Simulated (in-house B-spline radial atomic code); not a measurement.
# Pa²⁺ in a hard spherical wall

Wanted: the cost of confining Pa²⁺, radius by radius. More than one configuration is followed.

The numbers are computed with in-house B-spline radial atomic code version 1 (non-relativistic r2SCAN, spin-polarised, spherical fractional occupations, point nucleus, basis-set limit), except any that are marked as measured or tabulated.

### 1 What is computed

```
element       : protactinium (Z = 91)
charge        : +2
electrons     : 89
configuration : [Rn] 5f2 6d1
Hamiltonian   : non-relativistic
nucleus       : point
```

The outer shells:

[Rn] 5f2 6d1
```
[Rn] core
5f [↑ ][↑ ][  ][  ][  ][  ][  ]
6d [↑ ][  ][  ][  ][  ]
```

Where spins are not typed, each open shell is filled with up spins first.

### 2 Reference run without a wall

The run's settings:

```ini
Z = 91
electrons = 89.0
configuration = [Rn] 5f2 6d1
hamiltonian = nr
method = r2scan
spin_polarised = True
```

Results of the run (chosen fields of its result record, rounded):

```text
status: converged
scf [iteration, energy, orbital gradient]:
  - [1, -25011.186113, 0.197]
  - [2, -25011.2002887, 0.00375]
  - [3, -25011.2004808, 0.0013]
  - [4, -25011.2004832, 0.000652]
  - [5, -25011.2004839, 2.8e-05]
  - [6, -25011.2004839, 8.03e-06]
  - [7, -25011.2004839, 2.32e-06]
  - [8, -25011.2004839, 1.93e-07]
energy [hartree]: {"total": -25011.2004839, "kinetic": 25006.129485, "nuclear": -59292.3447552, "coulomb": 9702.81202124, "xc": -427.797234988}
orbitals [hartree, bohr; first row names the columns]:
  - ["name", "occ", "eps", "<r>", "<r^2>", "<1/r>", "r_max", "density_at_nucleus", "spin_orbit_zeta"]
  - ["1s up", 1.0, -3612.5839, 0.016621, 0.00036905, 90.434, 0.011036, 236930.0, "-"]
  - ["1s down", 1.0, -3612.584, 0.016621, 0.00036905, 90.434, 0.011036, 236930.0, "-"]
  - ["2s up", 1.0, -626.40356, 0.069585, 0.0056719, 21.444, 0.059704, 26619.0, "-"]
  - ["2s down", 1.0, -626.40236, 0.069584, 0.0056719, 21.444, 0.059704, 26620.0, "-"]
  - ["2p up", 3.0, -605.53655, 0.058701, 0.0041676, 21.475, 0.046237, "-", 64.295]
  - ["2p down", 3.0, -605.53576, 0.058701, 0.0041676, 21.475, 0.046237, "-", 64.295]
  - ["3s up", 1.0, -157.83508, 0.17333, 0.034219, 8.4424, 0.16142, 6162.2, "-"]
  - ["3s down", 1.0, -157.82174, 0.17333, 0.034218, 8.4427, 0.16142, 6162.7, "-"]
  - ["3p up", 3.0, -147.68582, 0.16449, 0.031257, 8.3973, 0.15134, "-", 14.498]
  - ["3p down", 3.0, -147.67385, 0.16449, 0.031255, 8.3976, 0.15133, "-", 14.499]
  - ["3d up", 5.0, -128.75545, 0.14269, 0.023704, 8.3385, 0.1182, "-", 2.4041]
  - ["3d down", 5.0, -128.74677, 0.14269, 0.023702, 8.3388, 0.1182, "-", 2.4043]
  - ["4s up", 1.0, -40.055358, 0.37032, 0.15422, 3.8161, 0.35254, 1643.6, "-"]
  - ["4s down", 1.0, -40.053165, 0.37034, 0.15422, 3.8157, 0.35256, 1643.1, "-"]
  - ["4p up", 3.0, -35.365684, 0.37023, 0.15521, 3.7337, 0.34948, "-", 3.7125]
  - ["4p down", 3.0, -35.362792, 0.37024, 0.15521, 3.7333, 0.34951, "-", 3.7113]
  - ["4d up", 5.0, -26.650908, 0.36748, 0.15505, 3.5754, 0.33751, "-", 0.55847]
  - ["4d down", 5.0, -26.646057, 0.36748, 0.15504, 3.575, 0.33754, "-", 0.55828]
  - ["5s up", 1.0, -9.1059031, 0.77219, 0.66494, 1.7463, 0.7309, 403.72, "-"]
  - ["5s down", 1.0, -9.0585093, 0.77097, 0.6629, 1.7501, 0.73006, 405.9, "-"]
  - ["5p up", 3.0, -7.3092029, 0.80671, 0.72893, 1.6566, 0.75462, "-", 0.85127]
  - ["5p down", 3.0, -7.2576008, 0.80526, 0.72643, 1.6606, 0.75363, "-", 0.85652]
  - ["4f up", 7.0, -14.65299, 0.35619, 0.14828, 3.3292, 0.28835, "-", 0.11306]
  - ["4f down", 7.0, -14.643407, 0.35616, 0.14822, 3.3291, 0.28841, "-", 0.11304]
  - ["5d up", 5.0, -4.1873046, 0.90252, 0.92366, 1.4561, 0.81494, "-", 0.10553]
  - ["5d down", 5.0, -4.1272467, 0.90066, 0.92026, 1.4603, 0.81352, "-", 0.10636]
  - ["6s up", 1.0, -1.7737647, 1.7244, 3.3134, 0.74596, 1.5767, 76.62, "-"]
  - ["6s down", 1.0, -1.7196115, 1.7323, 3.3443, 0.74154, 1.581, 75.344, "-"]
  - ["6p up", 3.0, -1.2714297, 1.9247, 4.1463, 0.66334, 1.727, "-", 0.13797]
  - ["6p down", 3.0, -1.2194024, 1.93, 4.1681, 0.66047, 1.73, "-", 0.13602]
  - ["5f up", 2.0, -0.76182245, 1.3586, 2.2318, 0.97158, 1.0332, "-", 0.0098715]
  - ["6d up", 1.0, -0.55348104, 2.6463, 7.9787, 0.47819, 2.238, "-", 0.010564]
sum_r [bohr^k]: {"-1": 651.5642, "1": 50.68793, "2": 64.35236}
density_at_nucleus [bohr^-3]: 543663.6
spin_density_at_nucleus [bohr^-3]: -0.997789
mass_velocity [hartree]: -5895.954
darwin [hartree]: 4138.302
```

Run time: 0.31 s. Hardware: 1 thread, shared host.

Meta-GGA runs start from a PBE run whose iterations are not counted.

### 3 Wall at 5.89 bohr, configuration [Rn] 5f2 6d1

The settings differ from step 2 so:

```diff
@@ -6 +6,2 @@
 spin_polarised = True
+wall_radius = 5.89
```

Results of the run:

```text
status: converged
iterations: 8
energy [hartree]: {"total": -25011.1929058, "kinetic": 25006.1944512, "nuclear": -59293.1814323, "coulomb": 9703.60676409, "xc": -427.812688773}
orbitals [hartree, bohr; first row names the columns]:
  - ["name", "occ", "eps", "<r>"]
  - ["1s up", 1.0, -3612.5746, 0.016621]
  - ["1s down", 1.0, -3612.5748, 0.016621]
  - ["2s up", 1.0, -626.39431, 0.069585]
  - ["2s down", 1.0, -626.39304, 0.069584]
  - ["2p up", 3.0, -605.52727, 0.058701]
  - ["2p down", 3.0, -605.52644, 0.058701]
  - ["3s up", 1.0, -157.82589, 0.17333]
  - ["3s down", 1.0, -157.81255, 0.17333]
  - ["3p up", 3.0, -147.67663, 0.16449]
  - ["3p down", 3.0, -147.66465, 0.16449]
  - ["3d up", 5.0, -128.74625, 0.14269]
  - ["3d down", 5.0, -128.73753, 0.14269]
  - ["4s up", 1.0, -40.046256, 0.37032]
  - ["4s down", 1.0, -40.044045, 0.37034]
  - ["4p up", 3.0, -35.356586, 0.37023]
  - ["4p down", 3.0, -35.353669, 0.37024]
  - ["4d up", 5.0, -26.641816, 0.36748]
  - ["4d down", 5.0, -26.636927, 0.36748]
  - ["5s up", 1.0, -9.0970663, 0.77219]
  - ["5s down", 1.0, -9.0495705, 0.77098]
  - ["5p up", 3.0, -7.3003773, 0.80671]
  - ["5p down", 3.0, -7.248686, 0.80527]
  - ["4f up", 7.0, -14.643902, 0.35619]
  - ["4f down", 7.0, -14.634278, 0.35616]
  - ["5d up", 5.0, -4.1785274, 0.90254]
  - ["5d down", 5.0, -4.118389, 0.90069]
  - ["6s up", 1.0, -1.7664031, 1.7253]
  - ["6s down", 1.0, -1.7115707, 1.7329]
  - ["6p up", 3.0, -1.264594, 1.9249]
  - ["6p down", 3.0, -1.2117004, 1.9299]
  - ["5f up", 2.0, -0.75365112, 1.358]
  - ["6d up", 1.0, -0.54145012, 2.5459]
sum_r [bohr^k]: {"-1": 651.5734, "1": 50.5885, "2": 63.5942}
energy_minus_base [hartree]: 0.00757811372
```

Run time: 0.23 s. Hardware: 1 thread, shared host.

energy_minus_base is the energy less that of the reference run.

### 4 Wall at 2.83 bohr, configuration [Rn] 5f2 6d1

The settings differ from step 3 so:

```diff
@@ -6,2 +6,2 @@
 spin_polarised = True
-wall_radius = 5.89
+wall_radius = 2.83
```

Results of the run:

```text
status: converged
iterations: 8
energy [hartree]: {"total": -25008.3242694, "kinetic": 25021.5643514, "nuclear": -59365.9880583, "coulomb": 9765.19056592, "xc": -429.091128408}
orbitals [hartree, bohr; first row names the columns]:
  - ["name", "occ", "eps", "<r>"]
  - ["1s up", 1.0, -3611.7806, 0.016621]
  - ["1s down", 1.0, -3611.7808, 0.016621]
  - ["2s up", 1.0, -625.62025, 0.069585]
  - ["2s down", 1.0, -625.61649, 0.069585]
  - ["2p up", 3.0, -604.75034, 0.058702]
  - ["2p down", 3.0, -604.74772, 0.058702]
  - ["3s up", 1.0, -157.06809, 0.17334]
  - ["3s down", 1.0, -157.05372, 0.17334]
  - ["3p up", 3.0, -146.91787, 0.1645]
  - ["3p down", 3.0, -146.90487, 0.16449]
  - ["3d up", 5.0, -127.98549, 0.1427]
  - ["3d down", 5.0, -127.97509, 0.14269]
  - ["4s up", 1.0, -39.310997, 0.37042]
  - ["4s down", 1.0, -39.307947, 0.37043]
  - ["4p up", 3.0, -34.621625, 0.37035]
  - ["4p down", 3.0, -34.617586, 0.37036]
  - ["4d up", 5.0, -25.907181, 0.36764]
  - ["4d down", 5.0, -25.900534, 0.36764]
  - ["5s up", 1.0, -8.4306681, 0.7746]
  - ["5s down", 1.0, -8.3763279, 0.77353]
  - ["5p up", 3.0, -6.6411898, 0.81045]
  - ["5p down", 3.0, -6.5830069, 0.80919]
  - ["4f up", 7.0, -13.908937, 0.35651]
  - ["4f down", 7.0, -13.897179, 0.35646]
  - ["5d up", 5.0, -3.5429307, 0.91231]
  - ["5d down", 5.0, -3.4769197, 0.9105]
  - ["6s up", 1.0, -1.2116734, 1.5854]
  - ["6s down", 1.0, -1.1392096, 1.5861]
  - ["6p up", 3.0, -0.62442651, 1.6491]
  - ["6p down", 3.0, -0.55154476, 1.6496]
  - ["5f up", 2.0, -0.15822068, 1.2602]
  - ["6d up", 1.0, 0.45415433, 1.7346]
sum_r [bohr^k]: {"-1": 652.3735, "1": 47.75893, "2": 50.65573}
energy_minus_base [hartree]: 2.87621447
```

Wall time 0.2 s (1 thread, shared host).

### 5 Wall at 1.43 bohr, configuration [Rn] 5f2 6d1

The settings differ from step 4 so:

```diff
@@ -6,2 +6,2 @@
 spin_polarised = True
-wall_radius = 2.83
+wall_radius = 1.43
```

Results of the run:

```text
status: converged
iterations: 8
energy [hartree]: {"total": -24906.0087131, "kinetic": 25373.984538, "nuclear": -60139.7662756, "coulomb": 10301.4818842, "xc": -441.708859677}
orbitals [hartree, bohr; first row names the columns]:
  - ["name", "occ", "eps", "<r>"]
  - ["1s up", 1.0, -3603.4296, 0.016621]
  - ["1s down", 1.0, -3603.4298, 0.016621]
  - ["2s up", 1.0, -617.75015, 0.069605]
  - ["2s down", 1.0, -617.72569, 0.069604]
  - ["2p up", 3.0, -596.79912, 0.058721]
  - ["2p down", 3.0, -596.78131, 0.05872]
  - ["3s up", 1.0, -149.75715, 0.17355]
  - ["3s down", 1.0, -149.71668, 0.17353]
  - ["3p up", 3.0, -139.5718, 0.16472]
  - ["3p down", 3.0, -139.53459, 0.1647]
  - ["3d up", 5.0, -120.5531, 0.14294]
  - ["3d down", 5.0, -120.5181, 0.14292]
  - ["4s up", 1.0, -32.744631, 0.37355]
  - ["4s down", 1.0, -32.733607, 0.37356]
  - ["4p up", 3.0, -28.062442, 0.37409]
  - ["4p down", 3.0, -28.047351, 0.37409]
  - ["4d up", 5.0, -19.35358, 0.37313]
  - ["4d down", 5.0, -19.328674, 0.3731]
  - ["5s up", 1.0, -3.4908098, 0.76877]
  - ["5s down", 1.0, -3.3820315, 0.76841]
  - ["5p up", 3.0, -1.6853716, 0.7877]
  - ["5p down", 3.0, -1.5748506, 0.78736]
  - ["4f up", 7.0, -7.350594, 0.36741]
  - ["4f down", 7.0, -7.3118718, 0.36725]
  - ["5d up", 5.0, 1.5927312, 0.82063]
  - ["5d down", 5.0, 1.7063981, 0.82031]
  - ["6s up", 1.0, 9.6303766, 0.88713]
  - ["6s down", 1.0, 9.7398691, 0.88698]
  - ["6p up", 3.0, 11.153106, 0.87592]
  - ["6p down", 3.0, 11.26359, 0.87576]
  - ["5f up", 2.0, 5.8897263, 0.85347]
  - ["6d up", 1.0, 14.032798, 0.85113]
sum_r [bohr^k]: {"-1": 660.8766, "1": 39.20913, "2": 27.88644}
energy_minus_base [hartree]: 105.191771
```

Wall time 0.2 s (1 thread, shared host).

### 6 Wall at 5.89 bohr, configuration [Rn] 5f3

The run's settings:

```ini
Z = 91
electrons = 89.0
configuration = [Rn] 5f3
hamiltonian = nr
method = r2scan
spin_polarised = True
wall_radius = 5.89
```

Results of the run:

```text
status: converged
iterations: 9
energy [hartree]: {"total": -25011.3727286, "kinetic": 25006.3148627, "nuclear": -59309.7627445, "coulomb": 9720.19448049, "xc": -428.119327251}
orbitals [hartree, bohr; first row names the columns]:
  - ["name", "occ", "eps", "<r>"]
  - ["1s up", 1.0, -3612.3903, 0.016621]
  - ["1s down", 1.0, -3612.3903, 0.016621]
  - ["2s up", 1.0, -626.19795, 0.069584]
  - ["2s down", 1.0, -626.19805, 0.069584]
  - ["2p up", 3.0, -605.33367, 0.058701]
  - ["2p down", 3.0, -605.33377, 0.0587]
  - ["3s up", 1.0, -157.62198, 0.17333]
  - ["3s down", 1.0, -157.6038, 0.17333]
  - ["3p up", 3.0, -147.47263, 0.16449]
  - ["3p down", 3.0, -147.45633, 0.16449]
  - ["3d up", 5.0, -128.54191, 0.14269]
  - ["3d down", 5.0, -128.53076, 0.14268]
  - ["4s up", 1.0, -39.843583, 0.37032]
  - ["4s down", 1.0, -39.840951, 0.37035]
  - ["4p up", 3.0, -35.153925, 0.37023]
  - ["4p down", 3.0, -35.150491, 0.37025]
  - ["4d up", 5.0, -26.439191, 0.36748]
  - ["4d down", 5.0, -26.433443, 0.36749]
  - ["5s up", 1.0, -8.9120779, 0.77367]
  - ["5s down", 1.0, -8.8494764, 0.77174]
  - ["5p up", 3.0, -7.1198607, 0.80878]
  - ["5p down", 3.0, -7.0509127, 0.80647]
  - ["4f up", 7.0, -14.440775, 0.35623]
  - ["4f down", 7.0, -14.428603, 0.35619]
  - ["5d up", 5.0, -4.0100704, 0.90715]
  - ["5d down", 5.0, -3.9284299, 0.90426]
  - ["6s up", 1.0, -1.6755392, 1.7428]
  - ["6s down", 1.0, -1.6150239, 1.7689]
  - ["6p up", 3.0, -1.1831513, 1.9502]
  - ["6p down", 3.0, -1.1350356, 1.9817]
  - ["5f up", 3.0, -0.63001373, 1.4086]
sum_r [bohr^k]: {"-1": 651.7556, "1": 49.89015, "2": 60.48009}
energy_minus_base [hartree]: -0.172244666
```

It took 0.24 s on 1 thread, shared host.

(Part 1 of 2 ends here.)
